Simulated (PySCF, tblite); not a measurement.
# C7H12AlFS: geometry, infrared bands and NMR shifts

What infrared bands and NMR shifts should C7H12AlFS (`C#CC[S@+](C)[AlH2-][C@H]1C[C@@H]1F`) show?

Programs: tblite 0.8.0 and PySCF 2.14.0, with density-fitted response routines of our own. Each step states its level of theory. These are calculated values for one molecule in the gas phase, unless marked as measured. Atoms are numbered from 0 throughout.

### Step 1. Starting geometry

22 atoms, charge 0, multiplicity 1; geometry from: force field or distance geometry start.

Bonds of the start (Å): C0–C1 1.23, C1–C2 1.45, C2–S3 1.79, S3–C4 1.80, S3–Al5 2.23, Al5–C6 1.99, C6–C7 1.49, C7–C8 1.52, C8–F9 1.38, C8–C6 1.52, C0–H10 1.06, C2–H11 1.13, C2–H12 1.10, C4–H13 1.10, C4–H14 1.09, C4–H15 1.11, Al5–H16 1.59, Al5–H17 1.58, C6–H18 1.10, C7–H19 1.10, C7–H20 1.12, C8–H21 1.10.

### Step 2. Relaxing the molecule with GFN2-xTB

Job settings and geometry (Å):

```
{"job": {"kind": "relax", "xc": "GFN2-xTB", "basis": "xTB"}, "charge": 0, "multiplicity": 1}
C      4.680000     0.979700     0.074100
C      3.701200     0.455000    -0.458200
C      2.555200    -0.172500    -1.085600
S      1.091000     0.513300    -0.321300
C      1.158800     0.107700     1.430400
Al    -0.783400    -0.369800    -1.154000
C     -2.287200     0.446400    -0.139200
C     -3.603800    -0.219300    -0.342000
C     -2.900100    -0.351700     0.998100
F     -3.423900     0.389100     2.040200
H      5.502400     1.460900     0.527100
H      2.585700     0.144000    -2.170000
H      2.588300    -1.274200    -1.025000
H      1.650300     0.911900     1.989700
H      1.746600    -0.804900     1.561100
H      0.116500    -0.112300     1.756000
H     -0.768500    -1.938900    -0.872600
H     -0.847200    -0.073200    -2.700300
H     -2.227400     1.533100     0.020900
H     -3.623400    -1.151000    -0.927500
H     -4.476500     0.482400    -0.382500
H     -2.444900    -1.336800     1.179800
```

On the command line:

```sh
> OMP_NUM_THREADS=1 python probes_run.py task.json out
```

One launch serves the whole session: the jobs run in the order shown.

The log of the run:

```text
step      E/eV     max force
  0    -816.84446    3.490
  1    -816.92418    9.959
  2    -817.41953    1.253
  3    -817.51697    0.841
  4    -817.60130    0.485
  5    -817.62831    0.408
  6    -817.65162    0.239
  7    -817.66166    0.223
  8    -817.67204    0.190
  9    -817.67868    0.173
 10    -817.68418    0.191
 11    -817.68912    0.193
 12    -817.69523    0.218
 13    -817.70269    0.214
 14    -817.70996    0.205
 15    -817.71578    0.200
 16    -817.72105    0.195
 17    -817.72662    0.205
 18    -817.73215    0.185
 19    -817.73680    0.159
 20    -817.74075    0.148
 21    -817.74529    0.174
 22    -817.75163    0.230
 23    -817.75921    0.210
 24    -817.76589    0.223
 25    -817.77079    0.140
 26    -817.77492    0.176
 27    -817.77936    0.187
 28    -817.78385    0.204
 29    -817.78771    0.186
 30    -817.79101    0.114
 31    -817.79443    0.142
 32    -817.79844    0.214
 33    -817.80260    0.248
 34    -817.80590    0.178
 35    -817.80831    0.099
 36    -817.81059    0.109
 37    -817.81328    0.161
 38    -817.81635    0.175
 39    -817.81951    0.126
 40    -817.82232    0.096
 41    -817.82464    0.130
 42    -817.82675    0.155
 43    -817.82874    0.127
 44    -817.83076    0.100
 45    -817.83302    0.129
 46    -817.83570    0.136
 47    -817.83855    0.164
 48    -817.84207    0.153
 49    -817.84556    0.144
 50    -817.84876    0.151
 51    -817.85147    0.133
 52    -817.85386    0.112
 53    -817.85606    0.112
 54    -817.85815    0.107
 55    -817.86022    0.130
 56    -817.86240    0.127
 57    -817.86435    0.098
 58    -817.86565    0.098
 59    -817.86653    0.123
 60    -817.86732    0.090
 61    -817.86875    0.072
 62    -817.86973    0.082
 63    -817.87076    0.070
 64    -817.87145    0.084
 65    -817.87228    0.087
 66    -817.87332    0.083
 67    -817.87452    0.080
 68    -817.87561    0.080
 69    -817.87657    0.065
 70    -817.87769    0.073
 71    -817.87934    0.106
 72    -817.88178    0.185
 73    -817.88489    0.227
 74    -817.88786    0.186
 75    -817.88970    0.147
 76    -817.89130    0.129
 77    -817.89282    0.077
 78    -817.89451    0.055
 79    -817.89554    0.055
 80    -817.89651    0.074
 81    -817.89735    0.065
 82    -817.89831    0.066
 83    -817.89919    0.071
 84    -817.90002    0.065
 85    -817.90083    0.053
 86    -817.90161    0.060
 87    -817.90235    0.058
 88    -817.90321    0.067
 89    -817.90436    0.075
 90    -817.90591    0.091
 91    -817.90726    0.102
 92    -817.90827    0.147
 93    -817.90942    0.080
 94    -817.91057    0.063
 95    -817.91186    0.066
 96    -817.91339    0.084
 97    -817.91510    0.079
 98    -817.91672    0.067
 99    -817.91788    0.059
100    -817.91847    0.103
101    -817.91919    0.071
102    -817.91975    0.055
103    -817.92033    0.048
104    -817.92065    0.048
105    -817.92117    0.093
106    -817.92153    0.146
107    -817.92197    0.073
108    -817.92263    0.063
109    -817.92317    0.099
110    -817.92396    0.104
111    -817.92469    0.076
112    -817.92524    0.049
113    -817.92544    0.093
114    -817.92605    0.064
115    -817.92652    0.045
116    -817.92707    0.048
117    -817.92746    0.041
118    -817.92782    0.044
119    -817.92819    0.048
120    -817.92859    0.042
121    -817.92897    0.030
122    -817.92935    0.032
123    -817.92975    0.042
124    -817.93014    0.048
125    -817.93055    0.073
126    -817.93099    0.059
127    -817.93175    0.046
128    -817.93208    0.051
129    -817.93252    0.037
130    -817.93278    0.036
131    -817.93304    0.039
132    -817.93333    0.040
133    -817.93365    0.037
134    -817.93392    0.062
135    -817.93415    0.036
136    -817.93435    0.026
137    -817.93455    0.024
138    -817.93464    0.022
139    -817.93474    0.013
140    -817.93479    0.012
141    -817.93482    0.014
142    -817.93485    0.015
143    -817.93488    0.015
144    -817.93493    0.017
145    -817.93500    0.019
146    -817.93507    0.020
147    -817.93514    0.017
148    -817.93521    0.016
149    -817.93529    0.017
150    -817.93539    0.022
151    -817.93551    0.027
152    -817.93562    0.027
153    -817.93574    0.020
154    -817.93586    0.024
155    -817.93599    0.026
156    -817.93612    0.027
157    -817.93623    0.023
158    -817.93633    0.022
159    -817.93644    0.022
160    -817.93657    0.028
161    -817.93671    0.030
162    -817.93684    0.023
163    -817.93693    0.023
164    -817.93700    0.016
165    -817.93705    0.018
166    -817.93710    0.018
167    -817.93714    0.012
168    -817.93717    0.012
169    -817.93720    0.012
170    -817.93723    0.014
171    -817.93727    0.015
172    -817.93732    0.016
173    -817.93738    0.016
174    -817.93743    0.014
175    -817.93748    0.018
176    -817.93754    0.019
177    -817.93761    0.023
178    -817.93770    0.023
179    -817.93778    0.018
180    -817.93784    0.017
181    -817.93790    0.018
182    -817.93797    0.019
183    -817.93805    0.023
184    -817.93812    0.022
185    -817.93818    0.014
186    -817.93823    0.015
187    -817.93826    0.013
188    -817.93828    0.015
189    -817.93829    0.010
```

Along the way: (not every step is listed)

| step | energy from step 0 (eV) | largest force (eV/Å) |
| --- | --- | --- |
| 0 | 0.0000 | 3.4896 |
| 1 | -0.0797 | 9.9587 |
| 2 | -0.5751 | 1.2529 |
| 3 | -0.6725 | 0.8409 |
| 4 | -0.7568 | 0.4853 |
| 5 | -0.7839 | 0.4079 |
| 6 | -0.8072 | 0.2390 |
| 7 | -0.8172 | 0.2235 |
| 8 | -0.8276 | 0.1902 |
| 25 | -0.9263 | 0.1402 |
| 42 | -0.9823 | 0.1548 |
| 59 | -1.0221 | 0.1230 |
| 76 | -1.0468 | 0.1293 |
| 93 | -1.0650 | 0.0797 |
| 110 | -1.0795 | 0.1040 |
| 127 | -1.0873 | 0.0463 |
| 144 | -1.0905 | 0.0170 |
| 161 | -1.0922 | 0.0297 |
| 178 | -1.0932 | 0.0233 |
| 184 | -1.0937 | 0.0216 |
| 185 | -1.0937 | 0.0142 |
| 186 | -1.0938 | 0.0146 |
| 187 | -1.0938 | 0.0130 |
| 188 | -1.0938 | 0.0146 |
| 189 | -1.0938 | 0.0099 |

Distances of close pairs at the start and the end, largest changes first:

| bond | before (Å) | after (Å) | change (Å) |
| --- | --- | --- | --- |
| S3–Al5 | 2.233 | 2.460 | +0.227 |
| C2–S3 | 1.788 | 1.838 | +0.050 |
| C7–H20 | 1.121 | 1.080 | -0.040 |
| C7–C8 | 1.519 | 1.480 | -0.040 |
| C2–H11 | 1.130 | 1.091 | -0.039 |
| C6–C7 | 1.489 | 1.526 | +0.036 |
| C0–C1 | 1.232 | 1.198 | -0.034 |
| C4–H15 | 1.114 | 1.085 | -0.028 |

The final coordinates are the input of the step that follows.

### Step 3. Vibrational analysis with GFN2-xTB

Job settings and geometry (Å):

```
{"job": {"kind": "ir", "xc": "GFN2-xTB", "basis": "xTB"}, "charge": 0, "multiplicity": 1}
C      4.575582     0.220747     0.170435
C      3.560469     0.195060    -0.464907
C      2.311004     0.173946    -1.171429
S      1.058386     1.266422    -0.385779
C      1.088945     0.669999     1.324246
Al    -0.656052    -0.370964    -1.041799
C     -2.240553     0.361196    -0.085645
C     -3.521373    -0.409775    -0.390252
C     -2.786612    -0.674321     0.866506
F     -3.350488    -0.258510     2.042832
H      5.486029     0.232258     0.691619
H      2.429782     0.567669    -2.182217
H      1.900686    -0.843215    -1.219520
H      2.123027     0.620301     1.652920
H      0.610365    -0.308061     1.394409
H      0.541188     1.395773     1.917116
H     -0.026314    -1.645758    -0.355184
H     -0.409044    -0.259282    -2.573754
H     -2.458386     1.374775     0.257166
H     -3.501131    -1.175769    -1.155646
H     -4.465638     0.109813    -0.315085
H     -2.280282    -1.623704     1.023121
```

The log of the run:

```text
mode    cm-1     km/mol
  1      -9.6      2.02
  2      30.4      0.71
  3      39.9      1.25
  4      70.4      0.88
  5      83.8      1.38
  6     115.5      0.14
  7     122.9      0.08
  8     128.8      1.46
  9     172.6      0.57
 10     196.1      1.14
 11     242.2      1.04
 12     292.9      6.53
 13     297.4      1.86
 14     333.0     15.06
 15     405.1      4.80
 16     428.3      0.94
 17     477.7     67.01
 18     508.2     48.41
 19     616.4     24.81
 20     632.4     17.28
 21     641.8     25.37
 22     696.6    354.42
 23     716.7    293.69
 24     732.1     25.00
 25     790.9    396.97
 26     808.1      2.20
 27     842.7      3.29
 28     867.7     22.16
 29     926.7     39.98
 30     948.0      3.09
 31     956.6     15.67
 32     983.1     38.66
 33    1012.1     22.03
 34    1012.8      4.05
 35    1059.7      7.89
 36    1083.2      1.25
 37    1107.2      1.72
 38    1130.7     38.57
 39    1197.9      0.06
 40    1208.7     16.24
 41    1229.1      2.49
 42    1311.5      2.81
 43    1353.0     72.27
 44    1376.1      3.27
 45    1418.4     10.00
 46    1429.9      6.83
 47    1454.6     18.68
 48    1609.3    232.77
 49    1740.3    284.07
 50    2280.7      3.45
 51    2870.7      2.04
 52    2948.7     23.17
 53    2960.4      2.15
 54    2974.9     27.29
 55    2977.3      2.34
 56    3035.9     40.00
 57    3038.3      0.71
 58    3057.0      0.47
 59    3083.0     25.33
 60    3397.0     15.18
```

The strongest bands and the atoms that carry them (share of the mass-weighted mode):

| cm⁻¹ | km/mol | atoms |
| --- | --- | --- |
| 478 | 67.0 | H17 54 %, H16 30 %, Al5 10 % |
| 508 | 48.4 | H17 61 %, H16 28 % |
| 697 | 354.4 | H16 33 %, H10 16 %, H17 14 %, C4 12 % |
| 717 | 293.7 | H16 26 %, C2 18 %, H10 15 %, H17 14 % |
| 791 | 397.0 | H16 54 %, H17 30 % |
| 1353 | 72.3 | C8 41 %, C6 14 %, H19 13 %, H21 12 % |
| 1609 | 232.8 | H16 96 % |
| 1740 | 284.1 | H17 96 % |

### Step 4. Nuclear shieldings: PBE0/pcSseg-1

The job, as its differences from that of step 3:

```diff
@@ -1,2 +1,2 @@
-{"job": {"kind": "ir", "xc": "GFN2-xTB", "basis": "xTB"}, "charge": 0, "multiplicity": 1}
+{"job": {"kind": "nmr", "xc": "PBE0", "basis": "pcSseg-1"}, "charge": 0, "multiplicity": 1}
 C      4.575582     0.220747     0.170435
```

Method: GIAO PBE0/pcSseg-1 NMR shielding, non-relativistic, gas phase.

The log of the run:

```text
coarse grid: 19376 points
cycle   1  E = -1013.4035040394  dE =  1.190e+00  |g| = 6.064e-01  |ddm| = 4.369e+00
cycle   2  E = -1013.3815743879  dE =  2.193e-02  |g| = 7.216e-01  |ddm| = 1.223e+00
cycle   3  E = -1013.4813899718  dE = -9.982e-02  |g| = 1.132e-01  |ddm| = 6.382e-01
cycle   4  E = -1013.4830238009  dE = -1.634e-03  |g| = 7.818e-02  |ddm| = 1.378e-01
cycle   5  E = -1013.4844896578  dE = -1.466e-03  |g| = 1.503e-02  |ddm| = 5.855e-02
cycle   6  E = -1013.4845356346  dE = -4.598e-05  |g| = 4.595e-03  |ddm| = 1.634e-02
cycle   7  E = -1013.4845403105  dE = -4.676e-06  |g| = 1.121e-03  |ddm| = 5.206e-03
final grid: 178160 points
cycle   8  E = -1013.5534075772  dE = -4.466e-05  |g| = 1.059e-02  |ddm| = 4.680e-02
cycle   9  E = -1013.5533887472  dE =  1.883e-05  |g| = 1.420e-02  |ddm| = 2.160e-02
cycle  10  E = -1013.5534344066  dE = -4.566e-05  |g| = 1.119e-03  |ddm| = 1.235e-02
cycle  11  E = -1013.5534346051  dE = -1.985e-07  |g| = 2.782e-04  |ddm| = 1.028e-03
cycle  12  E = -1013.5534346166  dE = -1.148e-08  |g| = 1.019e-04  |ddm| = 3.278e-04
cycle  13  E = -1013.5534346186  dE = -1.979e-09  |g| = 5.827e-05  |ddm| = 1.357e-04
cycle  14  E = -1013.5534346194  dE = -8.201e-10  |g| = 1.069e-05  |ddm| = 4.887e-05
converged SCF energy = -1013.5534346194

GIAO shielding tensors (ppm)
atom      isotropic    diamagn.    paramagn.     s11        s22        s33       span
  0 C      102.679     256.027    -153.348     27.083     36.811    244.144    217.061
  1 C      106.668     258.322    -151.654      7.459     16.730    295.815    288.356
  2 C      156.427     256.313     -99.885    135.434    156.430    177.418     41.984
  3 S      576.149    1060.647    -484.497    417.126    578.814    732.508    315.382
  4 C      164.115     255.095     -90.979    147.100    156.871    188.375     41.275
  5 Al     396.277     797.393    -401.116    357.941    399.367    431.524     73.583
  6 C      186.880     247.569     -60.689    152.213    180.326    228.100     75.887
  7 C      177.471     259.980     -82.509    149.928    169.275    213.210     63.281
  8 C      108.357     247.834    -139.477     49.018     81.886    194.168    145.150
  9 F      397.258     468.663     -71.405    323.836    397.133    470.807    146.971
 10 H       29.685      33.161      -3.475     24.258     24.723     40.076     15.819
 11 H       28.186      27.563       0.624     21.900     27.201     35.458     13.558
 12 H       27.602      30.974      -3.371     20.631     29.106     33.070     12.439
 13 H       28.750      31.755      -3.004     22.753     28.194     35.304     12.552
 14 H       28.591      33.558      -4.967     23.031     27.899     34.844     11.813
 15 H       29.239      32.426      -3.187     25.095     26.050     36.572     11.477
 16 H       28.014      32.191      -4.178     24.707     28.689     30.646      5.939
 17 H       27.660      30.763      -3.103     23.277     27.033     32.670      9.393
 18 H       31.861      31.673       0.187     25.163     30.252     40.166     15.003
 19 H       31.601      31.355       0.246     25.061     28.992     40.749     15.688
 20 H       30.565      30.040       0.525     24.854     27.419     39.423     14.569
 21 H       27.155      30.798      -3.644     22.454     27.355     31.655      9.200
```

It took 85 s on 1 thread of Arm Neoverse V2, shared host; peak memory 1.1 GiB.

The references, computed at this level on geometries of the same kind, shield at (ppm): 1H TMS 31.72, 13C TMS 186.9, 19F CFCl3 170.9, 33S CS2 504, 27Al AlH4- 490.0. Their shielding less the atom's gives the shift. The references are single molecules in the gas phase, so shifts against H2O, NH3, PH3, H3PO4 or CFCl3 are not on the usual liquid scales and can be off by tens of ppm. Shifts against hydride references such as AlH4− lie on their own scale. Atoms listed in one row are averaged.

| atoms | environment | σ (ppm) | δ (ppm) |
| --- | --- | --- | --- |
| C0 | terminal alkyne carbon | 102.7 | 84.2 |
| C1 | alkyne carbon | 106.7 | 80.3 |
| C8 | three-membered-ring carbon bearing a halogen | 108.4 | 78.6 |
| C2 | propargylic sp3 CH2 bonded to S | 156.4 | 30.5 |
| C4 | methyl carbon bonded to S | 164.1 | 22.8 |
| C7 | three-membered-ring carbon | 177.5 | 9.5 |
| C6 | three-membered-ring carbon | 186.9 | 0.0 |
| H21 | hydrogen on a three-membered-ring carbon bearing a halogen | 27.15 | 4.56 |
| H12 | hydrogen on a propargylic sp3 CH2 bonded to S | 27.60 | 4.11 |
| H17 | hydrogen on an aluminium bonded to C, S | 27.66 | 4.06 |
| H16 | hydrogen on an aluminium bonded to C, S | 28.01 | 3.70 |
| H11 | hydrogen on a propargylic sp3 CH2 bonded to S | 28.19 | 3.53 |
| H13, H14, H15 | hydrogen on a methyl carbon bonded to S | 28.86 | 2.86 |
| H10 | hydrogen on a terminal alkyne carbon | 29.69 | 2.03 |
| H20 | hydrogen on a three-membered-ring carbon | 30.57 | 1.15 |
| H19 | hydrogen on a three-membered-ring carbon | 31.60 | 0.12 |
| H18 | hydrogen on a three-membered-ring carbon | 31.86 | -0.14 |
| S3 | sulfur bonded to 2 C, Al | 576 | -72 |
| Al5 | aluminium bonded to C, S, 2 H | 396.3 | 93.7 |
| F9 | fluorine on an sp3 carbon | 397.3 | -226.3 |

The run also stored atomic charges by several schemes (e):

| atoms | Mulliken | IAO | Hirshfeld | ESP fit |
| --- | --- | --- | --- | --- |
| C0 | -0.31 | -0.22 | -0.09 | -0.43 |
| C1 | 0.17 | -0.03 | -0.04 | 0.02 |
| C2 | -0.30 | -0.34 | -0.04 | 0.00 |
| S3 | -0.05 | 0.28 | 0.17 | -0.10 |
| C4 | -0.37 | -0.50 | -0.10 | -0.32 |
| Al5 | 0.73 | 0.53 | 0.32 | 0.68 |
| C6 | -0.57 | -0.50 | -0.21 | -0.47 |
| C7 | -0.23 | -0.30 | -0.11 | -0.51 |
| C8 | 0.19 | 0.16 | 0.03 | 0.30 |
| F9 | -0.32 | -0.32 | -0.13 | -0.26 |

Mayer bond orders: C0–C1 2.51, C1–C2 1.10, C2–S3 0.97, S3–C4 0.97, S3–Al5 0.33, Al5–C6 0.74, C6–C7 0.94, C7–C8 0.97, C8–F9 0.90, C8–C6 0.94.

Ring of atoms C6, C7, C8: NICS(0) -40.0, NICS(1) -8.5, NICS(1)zz -20.0 ppm (means of both faces; NICS(1) differs between them: -10.6 and -6.3).

The two faces differ (NICS(1)zz -24.2 and -15.7 ppm).

In rings of three or four atoms NICS is ruled by the nearby σ bonds, so it says little on aromaticity.

The fields below are evaluated on a grid from the run's orbitals.

Frontier orbitals at PBE0/pcSseg-1, with the share of their density that lies nearest to each atom:

| orbital | energy (eV) | lies on |
| --- | --- | --- |
| HOMO | -6.98 | C6 28 %; C8 17 %; C7 14 % |
| LUMO | -0.64 | S3 33 %; C0, C2 about 16 % each; C1 13 % |

ELF in a plane through or near 7 of the atoms.

Ten even steps from '0' (0.00) to '9' (1.00):
```
0000000000000000000000000000
0000000000000000000000000000
0000000000000000000000000000
0000000000000000000000000000
0000000001300000003420000000
0000000009952200017874000000
0000311009975710007686000000
0008985405978940134763000000
0009995750247800382320000000
0006945863001013575874200000
0001556426311101744556400000
0000268567760155333564200000
0000145554890156013995000000
0000011013650553201995000000
0000000002100899600782000000
0000000000001999800000000000
0000000000000899500000000000
0000000000000131000000000000
0000000000000000000000000000
0000000000000000000000000000
```
The map spans 16.1 Å across and 10.3 Å up, centred on the molecule. Atoms in the plane (x, y in Å): C0 (-4.6, 0.3), C1 (-3.6, -0.4), Al5 (0.7, -1.1), C8 (2.9, 0.7), F9 (3.4, 1.9), H10 (-5.5, 0.8), H19 (3.6, -1.4).

On the surface of density 0.002 e/bohr³ the electrostatic potential runs from -1.21 V near F9 to 1.79 V near H10.

### Step 5. What came out

| quantity | value |
| --- | --- |
| strongest single infrared mode (GFN2-xTB) | 791 cm⁻¹, 397 km/mol |
| zero-point energy (GFN2-xTB) | 99.3 kcal/mol |
| 13C shifts against TMS (PBE0/pcSseg-1) | 84.2, 80.3, 78.6, 30.5, 22.8, 9.5, 0.0 ppm |
| 1H shifts against TMS (PBE0/pcSseg-1, means over atoms taken as alike) | 4.56, 4.11, 4.06, 3.70, 3.53, 2.86, 2.03, 1.15, 0.12, -0.14 ppm |
| 33S shifts against CS2 (PBE0/pcSseg-1) | -72 ppm |
| 27Al shifts against AlH4- (PBE0/pcSseg-1) | 93.7 ppm |
| 19F shifts against CFCl3 (PBE0/pcSseg-1) | -226.3 ppm |
| surface potential, least and greatest | -1.21 V and 1.79 V |

Over 189 steps the energy fell by 1.094 eV; of the close pairs, S3–Al5 changed most, 2.233 to 2.460 Å. The lowest mode is slightly imaginary (10i cm⁻¹), a soft motion within the noise of the Hessian, so the minimum is not strictly shown. The strongest single mode, at 791 cm⁻¹, moves mainly H16 and H17. GFN2-xTB is a fitted tight-binding method: band positions and strengths are rough. Its intensities can rank the bands wrongly. The most deshielded hydrogen is H21 (hydrogen on a three-membered-ring carbon bearing a halogen), at 4.56 ppm: its carbon carries F, hence the downfield position. At PBE0/pcSseg-1: The largest span, 315 ppm, is at S3, where the paramagnetic term is -484 ppm. At PBE0/pcSseg-1, counted by nearest atom on the grid, the HOMO lies on C6 28 %; C8 17 %, the LUMO on S3 33 %; C0, C2 about 16 % each.
